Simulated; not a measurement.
# KSc2: what a guessed cell relaxes into, part 2 of 2

Where does this trial cell of KSc2 go when cell and atoms are let free?

DFT PBE, scalar-relativistic, plane waves, PAW. Earlier steps stand in the parts before.

## Step 4: Spin check on a coarse mesh

input.yaml

```yaml
crystal:
  lattice:
    - [0.0, 4.7077650014, 4.7077650014]
    - [4.7077650014, 0.0, 4.7077650014]
    - [4.7077650014, 4.7077650014, 0.0]
  atoms:
    - { symbol: K, position: [0.0, 0.0, 0.0] }
    - { symbol: K, position: [0.25, 0.25, 0.25] }
    - { symbol: Sc, position: [0.625, 0.625, 0.625], spin: 1.0 }
    - { symbol: Sc, position: [0.125, 0.625, 0.625], spin: 1.0 }
    - { symbol: Sc, position: [0.625, 0.625, 0.125], spin: 1.0 }
    - { symbol: Sc, position: [0.625, 0.125, 0.625], spin: 1.0 }
basis:
  ecutwfc: 420
kpoints:
  mp_grid: { grid: [4, 4, 4] }
hamiltonian:
  xc: pbe
scf:
  occupations: { method: gaussian, width: 0.1 }
  lower_state_search: "off"
output:
  forces: true
  stress: true
  eigenvalues: true
  populations: true
magnetization:
  spin_polarized: true
```

On the command line:

```bash
$ dft run input.yaml --threads 1 --pin off --max-ram 2048MiB --backend cpu --events-out ev --progress --plain --runs-dir out
```

Standard output, cut to the lines that bear on the results:

```text
[...]
SCF converged after 18 iterations
Magnetization: 1.6855 μB (31.8428 up, 30.1572 down)
Absolute magnetization: 1.6858 μB (∫|ρ↑−ρ↓|, with the PAW one-centre terms)
Spin contamination: 0.0096 ħ² per cell (⟨S²⟩ above its minimum at these occupations)
Per-site moments (μB) at R_I (Å): [(0.027590244566121778, 1.61018241767736), (0.0275902445661219, 1.61018241767736), (0.2676942878611547, 1.3731681796480877), (0.26769428786115484, 1.3731681796480877), (0.2676942878611546, 1.3731681796480877), (0.26769428786115423, 1.3731681796480877)]
Free energy (F): -11614.783972 eV
[...]
E sigma→0 (E₀):  -11614.753696 eV
Entropy (-TS):   -0.060551 eV (-10.092 meV/atom)
Fermi energy:    5.860295 eV
[...]
--- Forces (eV/Å), atoms counted from 1 ---
  atom   1  K     -0.00000000     0.00000000    -0.00000000
  atom   2  K     -0.00000000     0.00000000    -0.00000000
  atom   3  Sc     0.00000000    -0.00000000    -0.00000000
  atom   4  Sc     0.00000000     0.00000000     0.00000000
  atom   5  Sc     0.00000000     0.00000000    -0.00000000
  atom   6  Sc    -0.00000000    -0.00000000     0.00000000
[...]
--- Stress (GPa, compression-positive) ---
        0.298781      -0.000000       0.000000
       -0.000000       0.298781       0.000000
        0.000000       0.000000       0.298781
  P = ⅓ Tr σ = 0.2988 GPa (2.988 kbar)
--- Band table (eV; the first three rows and the last of 16) ---
[...]
--- Löwdin populations: 6 sites ---
  site symbol       q [e]    m [muB]
     0      K      8.8452     0.0011
     1      K      8.8452     0.0011
     2     Sc     10.9283     0.3798
     3     Sc     10.9283     0.3798
     4     Sc     10.9283     0.3798
     5     Sc     10.9283     0.3798
  spilling = 0.009624 (of n_electrons = 62.000000)
```

Wall time 20 s (1 thread of Intel Xeon Platinum 8259CL at 2.50GHz (Skylake/Cascade Lake), shared host); peak memory 0.62 GiB.

Per atom:

```
atom  moment in the atom's sphere (μB)  Löwdin electrons
  K1                              0.03              8.85
  K2                              0.03              8.85
 Sc3                              0.27             10.93
 Sc4                              0.27             10.93
 Sc5                              0.27             10.93
 Sc6                              0.27             10.93
```

The Löwdin counts miss 0.60 of the 62 electrons, which the atomic orbitals do not span, so they are no charges.

The same cell is solved with trial moments on Sc. The largest site moment that stays is 0.27 μB and the cell's total 1.69 μB. The workflow keeps spin only above 0.25 μB on a site, so spin is kept from here on.

## Step 5: Final relaxation

The end of the coarse run is made exact in the group found at a tolerance of 0.06 Å and reduced to its primitive cell.

input.yaml

```yaml
crystal:
  lattice:
    - [0.0, 4.7077650014, 4.7077650014]
    - [4.7077650014, 0.0, 4.7077650014]
    - [4.7077650014, 4.7077650014, 0.0]
  atoms:
    - { symbol: K, position: [0.0, 0.0, 0.0] }
    - { symbol: K, position: [0.25, 0.25, 0.25] }
    - { symbol: Sc, position: [0.625, 0.625, 0.625], spin: 0.29 }
    - { symbol: Sc, position: [0.125, 0.625, 0.625], spin: 0.29 }
    - { symbol: Sc, position: [0.625, 0.625, 0.125], spin: 0.29 }
    - { symbol: Sc, position: [0.625, 0.125, 0.625], spin: 0.29 }
basis:
  ecutwfc: 420
kpoints:
  mp_grid: { grid: [8, 8, 8] }
hamiltonian:
  xc: pbe
scf:
  occupations: { method: gaussian, width: 0.1 }
output:
  forces: true
  stress: true
  eigenvalues: true
  populations: true
magnetization:
  spin_polarized: true
relax:
  adjacent_minimum: "off"
  f_tol: 0.01
  max_steps: 80
  cell: { stress_tol: 0.05 }
```

On the command line:

```bash
$ dft run input.yaml --threads 1 --pin off --max-ram 2048MiB --backend cpu --events-out ev --progress --plain --runs-dir out
```

Standard output, cut to the lines that bear on the results:

```text
Warning: RAYON_NUM_THREADS=1 ignored (pool sized by the plan → 1); use --threads N
[...]
Pseudopotentials: kind: paw
Pseudopotential: K, paw, valence charge 9, recommended cutoff 420 eV (normal), K.paw
Pseudopotential: Sc, paw, valence charge 11, recommended cutoff 420 eV (normal), Sc.paw
Functional definition: PBE
[...]
Crystal: 6 atoms, lattice volume = 208.677 Å³
Basis set: ecut = 420 eV, 4015 PW (Γ), exchange–correlation on 90×90×90 points (8 copies of the dense FFT grid, shifted against one another)
Bands: 38, of which v1, the nominal top of the filled ones, is band 31 counted from 1 (30 counted from 0)
Symmetry: 48 space group operations
Space group: Fd-3m (ITA 227), of the structure as read, at distance tolerance 5.9e-5 Å
Magnetic group: BNS 227.128 (UNI 1630), of the structure as read, at distance tolerance 5.9e-5 Å
k-points: 29 of 512
[...]
Starting moments: Σ|m| = 1.16 μB on 4 of 6 sites
[...]
  cell:  # Å, volume = 211.5887 Å³
    - [1.8231878055204536e-34, 4.729560895786709, 4.729560895786709]
    - [4.729560895786709, -1.966495143945642e-34, 4.729560895786709]
    - [4.729560895786709, 4.729560895786709, -7.802288425371372e-35]
  atoms:
    - { symbol: K, position: [-1.8898404884861167e-35, 1.0242392782220624e-35, 1.320985129022842e-35] }
    - { symbol: K, position: [0.25, 0.25, 0.25] }
    - { symbol: Sc, position: [0.6249999999999999, 0.6249999999999999, 0.6249999999999999] }
    - { symbol: Sc, position: [0.125, 0.6249999999999999, 0.6249999999999998] }
    - { symbol: Sc, position: [0.6249999999999999, 0.6249999999999999, 0.125] }
    - { symbol: Sc, position: [0.6249999999999999, 0.125, 0.6249999999999998] }
--- Löwdin populations: 6 sites ---
  site symbol       q [e]    m [muB]
     0      K      8.8493     0.0036
     1      K      8.8493     0.0036
     2     Sc     10.9207     0.4413
     3     Sc     10.9207     0.4413
     4     Sc     10.9207     0.4413
     5     Sc     10.9207     0.4413
  spilling = 0.009979 (of n_electrons = 62.000000)
```

Wall time 3.1 min (1 thread of Intel Xeon Platinum 8259CL at 2.50GHz (Skylake/Cascade Lake), shared host); peak memory 0.83 GiB.

Step by step:

```
step  energy from step 1 (eV/cell)  largest force component (eV/Å)  pressure (GPa)  volume (Å³)
   1                        0.0000                          0.0000            0.33       208.68
   2                       -0.0025                          0.0000            0.11       210.58
   3                       -0.0027                          0.0000            0.00       211.59
   4                       -0.0030                          0.0000            0.00       211.59
```

Step 1 is the start. Step 4 repeats the geometry before it on a plane-wave basis chosen anew for that cell, so its energy need not be comparable with the rows above.

Lengths and angles in the start's conventional setting:

|  | before | after | change |
| --- | --- | --- | --- |
| a (Å) | 9.416 | 9.459 | +0.5 % |
| b (Å) | 9.416 | 9.459 | +0.5 % |
| c (Å) | 9.416 | 9.459 | +0.5 % |
| volume (Å³/atom) | 34.78 | 35.26 | +1.4 % |
| shortest distance (Å) | 3.329 | 3.344 | +0.5 % |
| space group (0.01 Å) | Fd-3m | Fd-3m | same |

Forces and stress were held to the start's 48 operations: a distortion of lower symmetry was not tested.

Per atom:

```
atom  moment in the atom's sphere (μB)  Löwdin electrons
  K1                              0.03              8.85
  K2                              0.03              8.85
 Sc3                              0.31             10.92
 Sc4                              0.31             10.92
 Sc5                              0.31             10.92
 Sc6                              0.31             10.92
```

The Löwdin counts miss 0.62 of the 62 electrons, which the atomic orbitals do not span, so they are no charges.

## Step 6: Results

What follows sums up all 2 parts. Changes of volume or cell count from the first structure of part 1.

| quantity | value |
| --- | --- |
| symmetry at the end (tolerance 0.05 Å) | space group Fd-3m (No. 227) |
| conventional cell | a = 9.459 Å, b = 9.459 Å, c = 9.459 Å, α = 90.00°, β = 90.00°, γ = 90.00° |
| volume | 35.26 Å³/atom |
| energy over the elements | +0.68 eV/atom |
| gap on the mesh | none (metal) |
| total moment | 1.98 μB/cell |

**Reading.** The space group Fd-3m (No. 227) is kept, and the volume per atom grows by 39.0 % from the first guess. With a positive formation energy it can't be a ground state. No finished test with a distortion of lower symmetry is shown, so the end may be a saddle point. Other magnetic orders were not searched.
